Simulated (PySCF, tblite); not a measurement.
# C₇H₈N₂S: excited states

What do calculations give for the excited states of C₇H₈N₂S (`[C-]#[N+]c1ccc(N(C)C)s1`)?

Programs: tblite 0.8.0 and PySCF 2.14.0, with routines of our own; each step states its level. All values are computed. Atoms count from 0.

### Step 1. The system as given

18 atoms, charge 0, multiplicity 1; geometry from: force field or distance geometry start.

### Step 2. Optimising the geometry with GFN2-xTB

Job settings and geometry (Å):

```
{"job": {"kind": "relax", "xc": "GFN2-xTB", "basis": "xTB"}, "charge": 0, "multiplicity": 1}
C      4.640300     2.383300    -0.612100
N      3.622800     1.776300    -0.539100
C      2.429600     1.058100    -0.428500
C      2.326900    -0.271500    -0.202000
C      1.071700    -0.787300    -0.126200
C      0.050300     0.085000    -0.317900
N     -1.326100    -0.229600    -0.296200
C     -1.825600    -1.571100    -0.059500
C     -2.295700     0.831700    -0.507200
S      0.693600     1.823700    -0.607200
H      3.229900    -0.902400    -0.061100
H      0.883300    -1.868000     0.057200
H     -1.478300    -2.282300    -0.833000
H     -2.929400    -1.647500    -0.079900
H     -1.510600    -1.850600     0.961100
H     -1.804400     1.777300    -0.143500
H     -2.554400     0.996300    -1.555600
H     -3.232700     0.684900     0.074300
```

Started as:

```bash
$ OMP_NUM_THREADS=1 python excited_run.py task.json out
```

This one command runs all jobs of the session in turn.

The log of the run:

```text
step      E/eV     max force
  0    -763.13128    3.295
  1    -763.47946    2.263
  2    -763.63203    1.500
  3    -763.67384    3.485
  4    -763.76240    0.816
  5    -763.79541    0.800
  6    -763.86025    0.752
  7    -763.89259    0.623
  8    -763.91362    0.315
  9    -763.92076    0.235
 10    -763.92569    0.171
 11    -763.93020    0.186
 12    -763.93500    0.190
 13    -763.93811    0.153
 14    -763.94031    0.120
 15    -763.94281    0.165
 16    -763.94621    0.171
 17    -763.94944    0.133
 18    -763.95190    0.104
 19    -763.95420    0.112
 20    -763.95673    0.120
 21    -763.95905    0.124
 22    -763.96053    0.079
 23    -763.96130    0.061
 24    -763.96187    0.060
 25    -763.96247    0.061
 26    -763.96308    0.078
 27    -763.96372    0.062
 28    -763.96447    0.058
 29    -763.96535    0.124
 30    -763.96632    0.088
 31    -763.96723    0.124
 32    -763.96802    0.073
 33    -763.96872    0.061
 34    -763.96943    0.103
 35    -763.97012    0.111
 36    -763.97085    0.122
 37    -763.97162    0.064
 38    -763.97222    0.068
 39    -763.97259    0.067
 40    -763.97290    0.061
 41    -763.97319    0.043
 42    -763.97349    0.039
 43    -763.97378    0.052
 44    -763.97411    0.071
 45    -763.97454    0.071
 46    -763.97511    0.061
 47    -763.97575    0.062
 48    -763.97638    0.078
 49    -763.97708    0.092
 50    -763.97788    0.090
 51    -763.97865    0.069
 52    -763.97925    0.054
 53    -763.97969    0.048
 54    -763.98009    0.057
 55    -763.98048    0.050
 56    -763.98085    0.037
 57    -763.98114    0.041
 58    -763.98131    0.044
 59    -763.98167    0.049
 60    -763.98201    0.040
 61    -763.98234    0.039
 62    -763.98256    0.040
 63    -763.98276    0.042
 64    -763.98295    0.036
 65    -763.98311    0.027
 66    -763.98321    0.025
 67    -763.98330    0.022
 68    -763.98338    0.021
 69    -763.98346    0.020
 70    -763.98354    0.023
 71    -763.98366    0.031
 72    -763.98387    0.046
 73    -763.98418    0.054
 74    -763.98461    0.068
 75    -763.98515    0.069
 76    -763.98578    0.055
 77    -763.98606    0.070
 78    -763.98662    0.046
 79    -763.98679    0.024
 80    -763.98689    0.016
 81    -763.98692    0.013
 82    -763.98695    0.009
```

Along the way: (not every step is listed)

| step | energy from step 0 (eV) | largest force (eV/Å) |
| --- | --- | --- |
| 0 | 0.0000 | 3.2952 |
| 1 | -0.3482 | 2.2628 |
| 2 | -0.5008 | 1.4996 |
| 3 | -0.5426 | 3.4852 |
| 4 | -0.6311 | 0.8162 |
| 5 | -0.6641 | 0.7999 |
| 6 | -0.7290 | 0.7516 |
| 7 | -0.7613 | 0.6230 |
| 8 | -0.7823 | 0.3145 |
| 14 | -0.8090 | 0.1200 |
| 20 | -0.8255 | 0.1195 |
| 26 | -0.8318 | 0.0781 |
| 32 | -0.8367 | 0.0730 |
| 38 | -0.8409 | 0.0678 |
| 44 | -0.8428 | 0.0710 |
| 50 | -0.8466 | 0.0902 |
| 56 | -0.8496 | 0.0368 |
| 62 | -0.8513 | 0.0398 |
| 68 | -0.8521 | 0.0209 |
| 74 | -0.8533 | 0.0680 |
| 77 | -0.8548 | 0.0701 |
| 78 | -0.8553 | 0.0461 |
| 79 | -0.8555 | 0.0244 |
| 80 | -0.8556 | 0.0159 |
| 81 | -0.8556 | 0.0127 |
| 82 | -0.8557 | 0.0087 |

Distances of close pairs at the start and the end, largest changes first:

| bond | before (Å) | after (Å) | change (Å) |
| --- | --- | --- | --- |
| C2–S9 | 1.906 | 1.754 | -0.152 |
| C5–S9 | 1.876 | 1.744 | -0.133 |
| N1–C2 | 1.397 | 1.337 | -0.060 |
| C5–N6 | 1.412 | 1.366 | -0.046 |
| C3–C4 | 1.359 | 1.404 | +0.045 |
| C4–H11 | 1.112 | 1.073 | -0.039 |
| C8–H15 | 1.126 | 1.090 | -0.036 |
| C3–H10 | 1.111 | 1.075 | -0.035 |

The end geometry stands in the next job.

### Step 3. Infrared spectrum with GFN2-xTB

Job settings and geometry (Å):

```
{"job": {"kind": "ir", "xc": "GFN2-xTB", "basis": "xTB"}, "charge": 0, "multiplicity": 1}
C      4.305805     2.502645    -0.773085
N      3.385611     1.797307    -0.607026
C      2.336439     0.988689    -0.422919
C      2.345286    -0.348605    -0.147889
C      1.059050    -0.896754    -0.015180
C      0.054233     0.026545    -0.174245
N     -1.294283    -0.149885    -0.042105
C     -1.807796    -1.499754    -0.074515
C     -2.173272     0.888131    -0.521450
S      0.698950     1.608881    -0.521515
H      3.253388    -0.915842    -0.047500
H      0.893798    -1.936865     0.192306
H     -1.680010    -1.970420    -1.056573
H     -2.868234    -1.476675     0.168024
H     -1.297792    -2.103734     0.674364
H     -1.832295     1.854297    -0.148630
H     -2.210445     0.931942    -1.616941
H     -3.177193     0.706414    -0.141539
```

The log of the run:

```text
mode    cm-1     km/mol
  1      51.0      0.44
  2      83.0      0.64
  3     107.0      1.33
  4     124.7      0.51
  5     139.3      1.36
  6     170.7     17.69
  7     240.0      0.70
  8     266.2      8.41
  9     341.1      1.55
 10     400.6      4.54
 11     402.1      0.22
 12     448.7      0.35
 13     473.4      3.25
 14     482.2      3.86
 15     530.6      5.41
 16     638.3     12.33
 17     700.2      3.01
 18     716.0      1.76
 19     751.5     22.45
 20     822.6      4.07
 21     939.6      9.74
 22    1042.7     21.98
 23    1056.9     13.22
 24    1085.1      1.37
 25    1110.9     44.23
 26    1132.4     17.01
 27    1149.3     14.83
 28    1196.5      2.76
 29    1262.0     11.36
 30    1312.0     33.58
 31    1367.5      8.35
 32    1411.0      1.12
 33    1424.0     14.02
 34    1469.9      5.21
 35    1476.3      2.56
 36    1476.7     26.75
 37    1488.3      6.73
 38    1519.9    336.34
 39    1571.7    232.43
 40    2158.9     29.09
 41    2908.5     24.17
 42    2914.2     75.62
 43    3006.5     11.91
 44    3017.6     12.63
 45    3022.9     20.77
 46    3031.4     36.42
 47    3132.1     12.50
 48    3150.5     23.44
```

The strongest bands and the atoms that carry them (share of the mass-weighted mode):

| cm⁻¹ | km/mol | atoms |
| --- | --- | --- |
| 1111 | 44.2 | H16 22 %, H12 19 % |
| 1312 | 33.6 | N6 31 %, C5 19 %, C4 15 % |
| 1477 | 26.8 | H16 22 %, H17 21 %, H13 18 %, H12 16 % |
| 1520 | 336.3 | C2 36 %, C3 28 %, C5 13 % |
| 1572 | 232.4 | C5 40 %, C4 19 %, C2 13 %, C3 11 % |
| 2159 | 29.1 | N1 53 %, C0 45 % |
| 2914 | 75.6 | H12 82 %, H16 10 % |
| 3031 | 36.4 | H13 89 % |

### Step 4. Excited states: TDA CAM-B3LYP/def2-SVP

The job, as its differences from that of step 3:

```diff
@@ -1,2 +1,2 @@
-{"job": {"kind": "ir", "xc": "GFN2-xTB", "basis": "xTB"}, "charge": 0, "multiplicity": 1}
+{"job": {"kind": "states", "xc": "CAM-B3LYP", "basis": "def2-SVP", "tda": true, "soc": true, "nstates": 6, "ntriplets": 4, "nquad": 4}, "charge": 0, "multiplicity": 1}
 C      4.305805     2.502645    -0.773085
```

Level: TDA CAM-B3LYP/def2-SVP excited states, vertical, gas phase, spin-orbit mean-field couplings.

The log of the run:

```text
coarse grid: 16312 points
cycle   1  E = -778.4256539970  dE =  2.060e+00  |g| = 3.832e-01  |ddm| = 4.913e+00
cycle   2  E = -778.4324073854  dE = -6.753e-03  |g| = 3.966e-01  |ddm| = 8.210e-01
cycle   3  E = -778.4680764011  dE = -3.567e-02  |g| = 7.920e-02  |ddm| = 4.250e-01
cycle   4  E = -778.4692192846  dE = -1.143e-03  |g| = 4.784e-02  |ddm| = 1.092e-01
cycle   5  E = -778.4696745803  dE = -4.553e-04  |g| = 1.090e-02  |ddm| = 4.061e-02
cycle   6  E = -778.4697025675  dE = -2.799e-05  |g| = 3.897e-03  |ddm| = 1.740e-02
cycle   7  E = -778.4697063761  dE = -3.809e-06  |g| = 1.121e-03  |ddm| = 5.060e-03
final grid: 155168 points
cycle   8  E = -778.5766909201  dE = -3.700e-05  |g| = 3.914e-03  |ddm| = 2.945e-02
cycle   9  E = -778.5766903947  dE =  5.254e-07  |g| = 4.282e-03  |ddm| = 8.687e-03
cycle  10  E = -778.5766948774  dE = -4.483e-06  |g| = 6.113e-04  |ddm| = 4.714e-03
cycle  11  E = -778.5766949641  dE = -8.664e-08  |g| = 1.947e-04  |ddm| = 7.770e-04
cycle  12  E = -778.5766949725  dE = -8.392e-09  |g| = 7.834e-05  |ddm| = 2.441e-04
cycle  13  E = -778.5766949739  dE = -1.478e-09  |g| = 2.721e-05  |ddm| = 1.087e-04
cycle  14  E = -778.5766949741  dE = -1.937e-10  |g| = 9.046e-06  |ddm| = 3.450e-05
converged SCF energy = -778.5766949741

Singlet excitations
state   eV       nm        f     d(h-e)  d(exc)  Lambda  PR(NTO)  |dmu|/D   mu/D   main configurations
  1   4.7398   261.6   0.56088   1.100   3.395   0.735   1.139    2.946    9.345   H->L 0.90
  2   4.8945   253.3   0.01696   1.236   3.381   0.450   1.042    3.005    9.064   H->L+1 0.90
  3   5.6905   217.9   0.00037   1.403   3.430   0.456   1.099    4.454   10.826   H->L+2 0.76, H->L+3 0.12
  4   6.0731   204.2   0.01856   0.296   3.044   0.592   1.913    0.399    6.472   H-1->L 0.60, H->L+3 0.19, H->L+4 0.12
  5   6.4129   193.3   0.00022   0.530   2.637   0.395   1.044                     H-1->L+1 0.71, H-1->L+2 0.12
  6   6.5598   189.0   0.03424   1.802   4.024   0.588   1.169                     H->L+3 0.42, H->L+4 0.33, H->L+2 0.11

Triplet excitations (Tamm-Dancoff)
state   eV     d(h-e)  d(exc)  Lambda  PR(NTO)   main configurations
  1   2.9188   0.473   3.089   0.747   1.054   H->L 0.92
  2   4.6541   1.189   3.303   0.444   1.052   H->L+1 0.90
  3   4.7796   0.161   2.704   0.614   1.987   H-1->L 0.40, H->L+4 0.23, H->L+3 0.21
  4   5.1092   0.783   2.896   0.603   1.911   H-1->L 0.55, H->L+4 0.17, H->L+3 0.17
S1 - T1 = 1.8210 eV

Spin-orbit couplings |<S|Hso|T>| (cm-1)
             T1       T2       T3       T4
S0        0.742   23.129    1.335    3.168
S1        5.881   30.488    1.578    2.769
S2       34.177    4.702   10.151   10.516
S3       21.094   31.487    7.393    6.655
S4        0.121   15.067    0.927    0.412
S5        3.244    3.793   25.982   28.028
S6        7.959    6.637    2.141    6.244
T1 sublevels (cm-1): 0.000 0.018 0.027   radiative rates (1/s): 0.711 0.000429 0.529
```

Wall time 56 s (1 thread of Arm Neoverse V1, shared host); peak memory 0.91 GiB.

Key values:

| quantity | value |
| --- | --- |
| S1 less T1 | 1.82 eV |

Orbitals, density, ELF and potential are computed afterwards from the orbital file.

Frontier orbitals at CAM-B3LYP/def2-SVP, with the share of their density that lies nearest to each atom:

```
orbital  energy (eV)                                       lies on
   HOMO        -6.78                     N6 23 %; C2 20 %; C4 16 %
   LUMO         0.26  C0 22 %; C2, C3, C5 about 16 % each; S9 11 %
```

ELF in a plane through or near 14 of the atoms.

Values, 10 rows by 14 columns:
```
0.00 0.00 0.00 0.00 0.00 0.00 0.00 0.00 0.00 0.00 0.00 0.00 0.00 0.00
0.00 0.00 0.00 0.00 0.00 0.00 0.01 0.00 0.03 0.00 0.00 0.00 0.00 0.00
0.00 0.29 0.82 0.17 0.00 0.42 0.79 0.02 0.91 0.07 0.12 0.00 0.00 0.00
0.00 0.94 0.97 0.71 0.16 0.60 0.18 0.10 0.82 0.93 0.99 0.00 0.00 0.00
0.00 0.86 0.78 0.61 0.81 0.88 0.68 0.46 0.85 0.45 0.22 0.00 0.00 0.00
0.00 0.05 0.17 0.44 0.57 0.72 0.65 0.18 0.63 0.68 0.99 0.06 0.00 0.00
0.00 0.00 0.00 0.03 0.94 0.25 0.50 0.34 0.66 0.49 0.95 0.04 0.00 0.00
0.00 0.00 0.00 0.42 0.99 0.17 0.97 0.97 0.75 0.60 0.01 0.00 0.00 0.00
0.00 0.00 0.00 0.00 0.05 0.00 0.44 0.37 0.01 0.01 0.00 0.00 0.00 0.00
0.00 0.00 0.00 0.00 0.00 0.00 0.00 0.00 0.00 0.00 0.00 0.00 0.00 0.00
```
The map spans 14.9 Å across and 9.6 Å up, centred on the molecule. Atoms in the plane (x, y in Å): C0 (-4.8, 1.3), N1 (-3.8, 0.8), C2 (-2.5, 0.3), C3 (-2.2, -1.0), C4 (-0.8, -1.2), C5 (-0.1, 0.0), N6 (1.3, 0.2), C7 (2.2, -1.0), C8 (1.8, 1.5), S9 (-1.1, 1.4), H10 (-2.9, -1.8), H11 (-0.3, -2.2), H13 (3.2, -0.7), H17 (2.9, 1.5).

log10 of the density (e/Å³) in the same plane.

Ten even steps from '0' (-4.0) to '9' (1.9):
```
0000000000000000000000000000
0000000000000000000000000000
0000110000122112221000000000
0012222111333323332210000000
0123443323455445554331000000
0234555434566545665542100000
1245666655677655777653100000
1345787766698655787653100000
0245667777767666766543100000
0234566779666777865443100000
0123345567666777776654200000
0011234467777766677764200000
0000023567779654677654200000
0000013577667764666543100000
0000013455456654555421000000
0000002344345543443310000000
0000001222223332222100000000
0000000011012221110000000000
0000000000000000000000000000
0000000000000000000000000000
```
The map spans 14.9 Å across and 9.6 Å up, centred on the molecule. Atoms in the plane (x, y in Å): C0 (-4.8, 1.3), N1 (-3.8, 0.8), C2 (-2.5, 0.3), C3 (-2.2, -1.0), C4 (-0.8, -1.2), C5 (-0.1, 0.0), N6 (1.3, 0.2), C7 (2.2, -1.0), C8 (1.8, 1.5), S9 (-1.1, 1.4), H10 (-2.9, -1.8), H11 (-0.3, -2.2), H13 (3.2, -0.7), H17 (2.9, 1.5).

On the surface of density 0.002 e/bohr³ the electrostatic potential runs from -1.92 V near C0 to 1.24 V near H13.

### Step 5. Summary of results

| quantity | value |
| --- | --- |
| strongest single infrared mode (GFN2-xTB) | 1520 cm⁻¹, 336 km/mol |
| zero-point energy (GFN2-xTB) | 84.0 kcal/mol |
| S1 less T1 (step 4, TDA CAM-B3LYP/def2-SVP) | 1.82 eV |
| potential on the surface of density 0.002 e/bohr³, 1st and 99th percentile | -1.92 V and 1.24 V |

**Reading.** All 48 modes are real, so the xTB geometry is a minimum. The strongest single mode, at 1520 cm⁻¹, is carried by C2, C3, C5. Unscaled tight-binding wavenumbers are off by several per cent, some by more. Its intensities can rank the bands wrongly. In step 4, the number of triplets below S1 is 2, and the largest singlet-triplet spin-orbit coupling is S2–T1, 34.18 cm⁻¹.
